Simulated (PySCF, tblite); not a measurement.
**C₄H₈GaNSi₂: geometry, infrared bands and NMR shifts**

Wanted: the infrared bands and NMR shifts of C₄H₈GaNSi₂ (`C#C[SiH2][N]([SiH3])[GaH][C]#C`), by calculation.

Computed with tblite 0.8.0 and PySCF 2.14.0, with density-fitted response routines of our own, on a single molecule in the gas phase. Atoms are numbered from 0 throughout.

## (1) The molecule as given

16 atoms, charge 0, multiplicity 1; geometry from: force field or distance geometry start.

Bonds of the start (Å): C0–C1 1.23, C1–Si2 1.81, Si2–N3 1.81, N3–Si4 1.81, N3–Ga5 1.98, Ga5–C6 2.17, C6–C7 1.20, C0–H8 1.06, Si2–H9 1.45, Si2–H10 1.49, Si4–H11 1.46, Si4–H12 1.48, Si4–H13 1.45, Ga5–H14 1.57, C7–H15 1.07.

## (2) Optimising the geometry with GFN2-xTB

Job settings and geometry (Å):

```
{"job": {"kind": "relax", "xc": "GFN2-xTB", "basis": "xTB"}, "charge": 0, "multiplicity": 1}
C      2.859200    -1.569600     0.380000
C      2.190100    -0.814900    -0.320100
Si     1.224400     0.326700    -1.340100
N     -0.139800     1.006000    -0.364600
Si     0.493800     1.835700     1.118500
Ga    -1.063400    -0.703300     0.009600
C     -3.227300    -0.865600    -0.067000
C     -4.422100    -0.968600    -0.114100
H      3.425000    -2.219900     0.999700
H      2.113800     1.390000    -1.781200
H      0.571600    -0.382700    -2.470800
H      0.176200     1.042100     2.306500
H      1.958100     1.997600     0.951600
H     -0.176000     3.119300     1.221000
H     -0.504000    -2.117700    -0.368600
H     -5.487100    -1.066300    -0.171900
```

The run is started by

```sh
> OMP_NUM_THREADS=1 python probes_run.py task.json out
```

One launch serves the whole session: the jobs run in the order shown.

The program printed:

```text
step      E/eV     max force
  0    -546.13708    3.717
  1    -546.05115    8.483
  2    -546.37950    1.902
  3    -546.39469    3.591
  4    -546.49328    0.759
  5    -546.55067    0.679
  6    -546.58502    0.861
  7    -546.60982    0.667
  8    -546.63192    0.390
  9    -546.64622    0.479
 10    -546.65918    0.325
 11    -546.67013    0.373
 12    -546.68451    0.374
 13    -546.69980    0.571
 14    -546.71237    0.429
 15    -546.71912    0.195
 16    -546.72355    0.205
 17    -546.73043    0.388
 18    -546.73929    0.424
 19    -546.74668    0.262
 20    -546.75059    0.153
 21    -546.75301    0.129
 22    -546.75569    0.196
 23    -546.75932    0.200
 24    -546.76346    0.157
 25    -546.76703    0.172
 26    -546.76989    0.167
 27    -546.77304    0.175
 28    -546.77648    0.165
 29    -546.77962    0.193
 30    -546.78288    0.177
 31    -546.78717    0.187
 32    -546.79245    0.236
 33    -546.79812    0.226
 34    -546.80301    0.165
 35    -546.80659    0.176
 36    -546.81008    0.181
 37    -546.81533    0.222
 38    -546.82325    0.270
 39    -546.83326    0.331
 40    -546.84389    0.329
 41    -546.85371    0.282
 42    -546.86068    0.256
 43    -546.86406    0.331
 44    -546.87020    0.216
 45    -546.87570    0.225
 46    -546.88229    0.281
 47    -546.88660    0.295
 48    -546.89064    0.162
 49    -546.89475    0.100
 50    -546.89584    0.113
 51    -546.89833    0.164
 52    -546.90012    0.134
 53    -546.90231    0.164
 54    -546.90432    0.113
 55    -546.90596    0.119
 56    -546.90736    0.132
 57    -546.90849    0.105
 58    -546.90964    0.091
 59    -546.91066    0.089
 60    -546.91195    0.123
 61    -546.91363    0.098
 62    -546.91558    0.119
 63    -546.91685    0.076
 64    -546.91753    0.097
 65    -546.91788    0.050
 66    -546.91824    0.055
 67    -546.91874    0.049
 68    -546.91942    0.067
 69    -546.92009    0.082
 70    -546.92062    0.055
 71    -546.92090    0.039
 72    -546.92105    0.032
 73    -546.92124    0.037
 74    -546.92157    0.052
 75    -546.92200    0.047
 76    -546.92236    0.034
 77    -546.92256    0.031
 78    -546.92267    0.025
 79    -546.92282    0.027
 80    -546.92308    0.038
 81    -546.92356    0.044
 82    -546.92427    0.060
 83    -546.92498    0.059
 84    -546.92546    0.055
 85    -546.92576    0.052
 86    -546.92607    0.055
 87    -546.92662    0.084
 88    -546.92739    0.104
 89    -546.92811    0.093
 90    -546.92856    0.054
 91    -546.92890    0.058
 92    -546.92947    0.079
 93    -546.93058    0.132
 94    -546.93253    0.178
 95    -546.93494    0.178
 96    -546.93675    0.123
 97    -546.93763    0.093
 98    -546.93823    0.114
 99    -546.93916    0.094
100    -546.94189    0.121
101    -546.94342    0.142
102    -546.94502    0.251
103    -546.94583    0.237
104    -546.94692    0.082
105    -546.94856    0.191
106    -546.95183    0.138
107    -546.95489    0.453
108    -546.95201    0.782
109    -546.95846    0.150
110    -546.95870    0.274
111    -546.95978    0.084
112    -546.96039    0.097
113    -546.96128    0.097
114    -546.96238    0.079
115    -546.96303    0.109
116    -546.96369    0.066
117    -546.96412    0.080
118    -546.96444    0.062
119    -546.96472    0.050
120    -546.96507    0.046
121    -546.96541    0.055
122    -546.96581    0.056
123    -546.96617    0.081
124    -546.96641    0.116
125    -546.96665    0.037
126    -546.96686    0.031
127    -546.96726    0.067
128    -546.96756    0.072
129    -546.96790    0.051
130    -546.96807    0.033
131    -546.96818    0.035
132    -546.96827    0.023
133    -546.96836    0.019
134    -546.96848    0.032
135    -546.96861    0.028
136    -546.96874    0.027
137    -546.96885    0.019
138    -546.96893    0.018
139    -546.96899    0.020
140    -546.96908    0.023
141    -546.96919    0.021
142    -546.96928    0.026
143    -546.96937    0.031
144    -546.96950    0.053
145    -546.96970    0.035
146    -546.97007    0.045
147    -546.97039    0.044
148    -546.97066    0.048
149    -546.97091    0.058
150    -546.97118    0.048
151    -546.97146    0.042
152    -546.97176    0.054
153    -546.97216    0.041
154    -546.97260    0.056
155    -546.97336    0.073
156    -546.97417    0.093
157    -546.97543    0.152
158    -546.97532    0.145
159    -546.97799    0.149
160    -546.97965    0.161
161    -546.98223    0.132
162    -546.98197    0.214
163    -546.98550    0.102
164    -546.98682    0.099
165    -546.98798    0.235
166    -546.99179    0.120
167    -546.99347    0.095
168    -546.99618    0.145
169    -546.99749    0.134
170    -546.99814    0.048
171    -546.99867    0.082
172    -546.99894    0.051
173    -546.99943    0.061
174    -547.00041    0.069
175    -547.00155    0.140
176    -547.00339    0.150
177    -547.00503    0.190
178    -547.00630    0.120
179    -547.00754    0.130
180    -547.00886    0.088
181    -547.01038    0.095
182    -547.01230    0.119
183    -547.01401    0.189
184    -547.01621    0.101
185    -547.01795    0.200
186    -547.01923    0.153
187    -547.02042    0.131
188    -547.02229    0.084
189    -547.02379    0.081
190    -547.02500    0.075
191    -547.02611    0.141
192    -547.02709    0.078
193    -547.02796    0.073
194    -547.02877    0.081
195    -547.02993    0.078
196    -547.03110    0.088
197    -547.03222    0.079
198    -547.03276    0.228
199    -547.03356    0.087
200    -547.03416    0.149
201    -547.03490    0.080
202    -547.03607    0.205
203    -547.03749    0.093
204    -547.04007    0.081
205    -547.04210    0.109
206    -547.04341    0.133
207    -547.04552    0.211
208    -547.04957    0.416
209    -547.06112    0.564
210    -547.07641    0.319
211    -547.07443    0.464
212    -547.08798    0.910
213    -547.08569    0.630
214    -547.10341    0.666
215    -547.09564    1.880
216    -547.11500    0.365
217    -547.11678    0.481
218    -547.12363    0.352
219    -547.12582    0.264
220    -547.13249    0.426
221    -547.13583    0.260
222    -547.14082    0.233
223    -547.14349    0.353
224    -547.14584    0.127
225    -547.14746    0.131
226    -547.14905    0.084
227    -547.14955    0.405
228    -547.15090    0.185
229    -547.15163    0.143
230    -547.15250    0.101
231    -547.15353    0.219
232    -547.15429    0.099
233    -547.15545    0.107
234    -547.15717    0.109
235    -547.15838    0.202
236    -547.15989    0.128
237    -547.16194    0.137
238    -547.16403    0.197
239    -547.16582    0.159
240    -547.16722    0.175
241    -547.16835    0.121
242    -547.16888    0.088
243    -547.16946    0.070
244    -547.16979    0.038
245    -547.16995    0.104
246    -547.17011    0.072
247    -547.17024    0.040
248    -547.17045    0.038
249    -547.17059    0.025
250    -547.17071    0.020
251    -547.17081    0.020
252    -547.17093    0.024
253    -547.17110    0.037
254    -547.17136    0.049
255    -547.17173    0.055
256    -547.17225    0.074
257    -547.17297    0.090
258    -547.17396    0.091
259    -547.17521    0.077
260    -547.17646    0.060
261    -547.17728    0.060
262    -547.17776    0.067
263    -547.17736    0.183
264    -547.17855    0.062
265    -547.17891    0.146
266    -547.17951    0.129
267    -547.18002    0.099
268    -547.18024    0.060
269    -547.18043    0.030
270    -547.18056    0.033
271    -547.18067    0.028
272    -547.18074    0.026
273    -547.18078    0.019
274    -547.18083    0.026
275    -547.18087    0.030
276    -547.18090    0.036
277    -547.18093    0.030
278    -547.18096    0.027
279    -547.18099    0.023
280    -547.18101    0.014
281    -547.18104    0.025
282    -547.18107    0.017
283    -547.18110    0.014
284    -547.18114    0.012
285    -547.18117    0.010
286    -547.18119    0.011
287    -547.18121    0.012
288    -547.18123    0.012
289    -547.18125    0.011
290    -547.18128    0.010
291    -547.18129    0.006
```

The steps of the relaxation: (not every step is listed) (the energy doesn't fall at every step)

| step | energy from step 0 (eV) | largest force (eV/Å) |
| --- | --- | --- |
| 0 | 0.0000 | 3.7173 |
| 1 | 0.0859 | 8.4828 |
| 2 | -0.2424 | 1.9025 |
| 3 | -0.2576 | 3.5913 |
| 4 | -0.3562 | 0.7586 |
| 5 | -0.4136 | 0.6788 |
| 6 | -0.4479 | 0.8610 |
| 7 | -0.4727 | 0.6673 |
| 8 | -0.4948 | 0.3903 |
| 35 | -0.6695 | 0.1757 |
| 62 | -0.7785 | 0.1189 |
| 89 | -0.7910 | 0.0926 |
| 116 | -0.8266 | 0.0657 |
| 143 | -0.8323 | 0.0313 |
| 170 | -0.8611 | 0.0485 |
| 197 | -0.8951 | 0.0794 |
| 224 | -1.0088 | 0.1270 |
| 251 | -1.0337 | 0.0197 |
| 278 | -1.0439 | 0.0269 |
| 286 | -1.0441 | 0.0114 |
| 287 | -1.0441 | 0.0121 |
| 288 | -1.0442 | 0.0124 |
| 289 | -1.0442 | 0.0114 |
| 290 | -1.0442 | 0.0099 |
| 291 | -1.0442 | 0.0058 |

Close pairs (by a distance rule), those that changed most:

| bond | before (Å) | after (Å) | change (Å) |
| --- | --- | --- | --- |
| Ga5–C6 | 2.171 | 1.956 | -0.215 |
| Si2–N3 | 1.809 | 1.718 | -0.091 |
| N3–Si4 | 1.814 | 1.735 | -0.079 |
| C1–Si2 | 1.810 | 1.884 | +0.074 |
| N3–Ga5 | 1.979 | 1.910 | -0.068 |
| Si2–H10 | 1.486 | 1.466 | -0.020 |
| Ga5–H14 | 1.567 | 1.549 | -0.019 |
| Si4–H13 | 1.451 | 1.469 | +0.017 |

The next job starts from the end point, and lists it.

## (3) Infrared spectrum with GFN2-xTB

Job settings and geometry (Å):

```
{"job": {"kind": "ir", "xc": "GFN2-xTB", "basis": "xTB"}, "charge": 0, "multiplicity": 1}
C      1.364140    -2.387565    -0.264088
C      1.792367    -1.255853    -0.167522
Si     1.832927     0.627832    -0.129995
N      0.170205     0.833505    -0.511421
Si    -0.621436     2.368823    -0.671073
Ga    -0.703979    -0.864886    -0.498266
C     -1.587922    -1.391455     1.165220
C     -2.135011    -1.644974     2.212483
H      1.224591    -3.438076    -0.306682
H      2.241995     1.045566     1.215444
H      2.744878     1.101099    -1.175839
H     -1.976170     2.085135    -1.167649
H     -0.668180     3.051087     0.630661
H      0.150898     3.184622    -1.617382
H     -1.223418    -1.419516    -1.847786
H     -2.613483    -1.886400     3.122486
```

The program printed:

```text
mode    cm-1     km/mol
  1      25.5      0.04
  2      44.6      0.62
  3      63.0      0.58
  4      72.1      0.29
  5     106.2      0.71
  6     129.1      9.07
  7     141.8      1.01
  8     147.3      3.57
  9     178.0      8.98
 10     185.5      7.72
 11     229.1     34.27
 12     304.5     17.04
 13     345.8     14.30
 14     404.6     79.00
 15     448.5     53.35
 16     498.5     20.03
 17     514.3     51.30
 18     560.2     65.70
 19     572.5    115.91
 20     584.5    177.74
 21     602.0      3.69
 22     662.9     56.09
 23     676.7      1.96
 24     679.9     32.07
 25     684.7     83.75
 26     696.7    321.13
 27     751.3    190.81
 28     769.9     64.38
 29     781.3    271.01
 30     789.2    191.97
 31     818.6    715.50
 32    1033.8    516.69
 33    1682.1    413.84
 34    2123.0     13.62
 35    2139.2     25.47
 36    2172.7    253.35
 37    2177.6    204.53
 38    2196.8    181.27
 39    2209.3    630.34
 40    2230.4    327.98
 41    3248.8      1.83
 42    3309.0      1.83
```

Which atoms move in the most intense modes:

| cm⁻¹ | km/mol | atoms |
| --- | --- | --- |
| 697 | 321.1 | H9 28 %, H10 27 %, H8 18 %, Si2 17 % |
| 781 | 271.0 | H12 41 %, H13 24 %, H11 21 % |
| 819 | 715.5 | H12 19 %, H13 19 %, H11 15 %, Si4 15 % |
| 1034 | 516.7 | N3 78 %, Si2 12 % |
| 1682 | 413.8 | H14 99 % |
| 2173 | 253.3 | H11 94 % |
| 2209 | 630.3 | H9 66 %, H10 22 % |
| 2230 | 328.0 | H10 68 %, H9 27 % |

## (4) Shielding tensors: PBE0/pcSseg-1

Same as in step 3 but for these lines:

```diff
@@ -1,2 +1,2 @@
-{"job": {"kind": "ir", "xc": "GFN2-xTB", "basis": "xTB"}, "charge": 0, "multiplicity": 1}
+{"job": {"kind": "nmr", "xc": "PBE0", "basis": "pcSseg-1"}, "charge": 0, "multiplicity": 1}
 C      1.364140    -2.387565    -0.264088
```

Method: GIAO PBE0/pcSseg-1 NMR shielding, non-relativistic, gas phase.

The program printed:

```text
coarse grid: 65856 points
cycle   1  E = -2714.5818803082  dE =  2.085e-01  |g| = 1.154e+00  |ddm| = 4.049e+00
cycle   2  E = -2714.4126495640  dE =  1.692e-01  |g| = 1.485e+00  |ddm| = 1.875e+00
cycle   3  E = -2714.7269884208  dE = -3.143e-01  |g| = 2.571e-01  |ddm| = 1.278e+00
cycle   4  E = -2714.7408855240  dE = -1.390e-02  |g| = 9.229e-02  |ddm| = 2.785e-01
cycle   5  E = -2714.7422389577  dE = -1.353e-03  |g| = 3.586e-02  |ddm| = 7.839e-02
cycle   6  E = -2714.7425429613  dE = -3.040e-04  |g| = 9.230e-03  |ddm| = 2.972e-02
cycle   7  E = -2714.7425600976  dE = -1.714e-05  |g| = 1.885e-03  |ddm| = 8.766e-03
cycle   8  E = -2714.7425610557  dE = -9.581e-07  |g| = 3.660e-04  |ddm| = 2.349e-03
final grid: 135944 points
cycle   9  E = -2714.7425646585  dE = -1.908e-08  |g| = 4.823e-04  |ddm| = 1.823e-03
cycle  10  E = -2714.7425645300  dE =  1.285e-07  |g| = 8.626e-04  |ddm| = 1.081e-03
cycle  11  E = -2714.7425647128  dE = -1.828e-07  |g| = 1.664e-04  |ddm| = 6.941e-04
cycle  12  E = -2714.7425647202  dE = -7.383e-09  |g| = 8.071e-06  |ddm| = 1.336e-04
cycle  13  E = -2714.7425647202  dE = -6.821e-12  |g| = 5.222e-06  |ddm| = 1.294e-05
converged SCF energy = -2714.7425647202

GIAO shielding tensors (ppm)
atom      isotropic    diamagn.    paramagn.     s11        s22        s33       span
  0 C       81.132     261.218    -180.086     -5.991     12.080    237.307    243.298
  1 C       79.078     266.447    -187.369    -31.615     -2.574    271.424    303.039
  2 Si     406.514     880.290    -473.777    345.766    411.408    462.367    116.601
  3 N      264.460     335.280     -70.820    249.429    263.927    280.025     30.596
  4 Si     402.729     879.621    -476.892    360.559    376.421    471.207    110.647
  5 Ga    1500.686    2639.922   -1139.235   1350.246   1462.340   1689.474    339.229
  6 C       86.342     266.465    -180.123    -14.915    -13.957    287.899    302.815
  7 C       86.003     262.080    -176.076      0.203      3.523    254.284    254.081
  8 H       28.943      32.016      -3.074     23.252     25.142     38.434     15.182
  9 H       26.349      28.774      -2.425     23.267     23.576     32.205      8.939
 10 H       26.464      27.975      -1.511     23.298     23.635     32.459      9.161
 11 H       26.932      29.103      -2.171     23.033     25.677     32.086      9.053
 12 H       26.724      29.085      -2.362     22.870     24.694     32.606      9.736
 13 H       26.820      28.369      -1.549     22.989     24.723     32.749      9.759
 14 H       26.569      28.812      -2.243     20.512     20.943     38.252     17.740
 15 H       29.907      34.033      -4.126     24.526     24.597     40.597     16.071
```

It took 31 s on 1 thread of Intel Xeon 6975P-C, shared host; peak memory 1.1 GiB.

Shifts follow as δ = σ(reference) − σ, with reference shieldings (ppm) from runs at the same level and on the same kind of geometry: ¹H TMS 31.72, ¹³C TMS 186.9, ²⁹Si TMS 349.2, ¹⁵N NH3 267.7. The references are single molecules in the gas phase, so shifts against H2O, NH3, PH3, H3PO4 or CFCl3 are not on the usual liquid scales and can be off by tens of ppm. Atoms listed in one row are averaged.

| atoms | environment | σ (ppm) | δ (ppm) |
| --- | --- | --- | --- |
| C1 | alkyne carbon | 79.1 | 107.8 |
| C0 | terminal alkyne carbon | 81.1 | 105.8 |
| C7 | terminal alkyne carbon | 86.0 | 100.9 |
| C6 | alkyne carbon | 86.3 | 100.6 |
| H9, H10 | hydrogen on a silicon bonded to C, N | 26.41 | 5.31 |
| H14 | hydrogen on a Ga bonded to C, N | 26.57 | 5.15 |
| H11, H12, H13 | hydrogen on a silicon bonded to N | 26.83 | 4.89 |
| H8 | hydrogen on a terminal alkyne carbon | 28.94 | 2.77 |
| H15 | hydrogen on a terminal alkyne carbon | 29.91 | 1.81 |
| Si4 | silicon bonded to N, 3 H | 402.7 | -53.6 |
| Si2 | silicon bonded to C, N, 2 H | 406.5 | -57.4 |
| N3 | nitrogen bonded to Ga, 2 Si | 264.5 | 3.3 |
| Ga5 | Ga bonded to C, N, H | 1501 | – |

Charges from the same density, by scheme (e):

| atoms | Mulliken | IAO | Hirshfeld | ESP fit |
| --- | --- | --- | --- | --- |
| C0 | -0.18 | -0.18 | -0.04 | -0.34 |
| C1 | -0.22 | -0.27 | -0.10 | -0.11 |
| Si2 | 0.87 | 0.93 | 0.39 | 0.64 |
| N3 | -1.15 | -1.02 | -0.39 | -0.67 |
| Si4 | 0.64 | 0.74 | 0.34 | 0.45 |
| Ga5 | 0.93 | 0.72 | 0.43 | 0.70 |
| C6 | -0.21 | -0.32 | -0.21 | -0.27 |
| C7 | -0.28 | -0.21 | -0.11 | -0.33 |

Mayer bond orders: C0–C1 2.46, C1–Si2 0.77, Si2–N3 1.04, N3–Si4 0.92, N3–Ga5 0.60, Ga5–C6 0.72, C6–C7 2.66.

## (5) Results

| quantity | value |
| --- | --- |
| strongest single infrared mode (GFN2-xTB) | 819 cm⁻¹, 716 km/mol |
| zero-point energy (GFN2-xTB) | 54.3 kcal/mol |
| ¹³C shifts against TMS (PBE0/pcSseg-1) | 107.8, 105.8, 100.9, 100.6 ppm |
| ¹H shifts against TMS (PBE0/pcSseg-1, means over atoms taken as alike) | 5.31, 5.15, 4.89, 2.77, 1.81 ppm |
| ²⁹Si shifts against TMS (PBE0/pcSseg-1) | -53.6, -57.4 ppm |
| ¹⁵N shifts against NH3 (PBE0/pcSseg-1) | 3.3 ppm |
| shieldings of Ga (PBE0/pcSseg-1) | Ga5 1500.7 ppm |

Relaxing lowered the energy by 1.044 eV in 291 steps; the close pair that moved most is Ga5–C6, from 2.171 to 1.956 Å. No mode is imaginary among the 42: a minimum at this level. The strongest single mode, at 819 cm⁻¹, is spread over several atoms, H12, H13, H11, Si4 among them. Unscaled tight-binding wavenumbers are off by several per cent, some by more. Its intensities can rank the bands wrongly. At PBE0/pcSseg-1: The largest span, 339 ppm, is at Ga5, where the paramagnetic term is -1139 ppm. Spin-orbit coupling is left out, which matters for shieldings and couplings at and beside the heavy atoms.
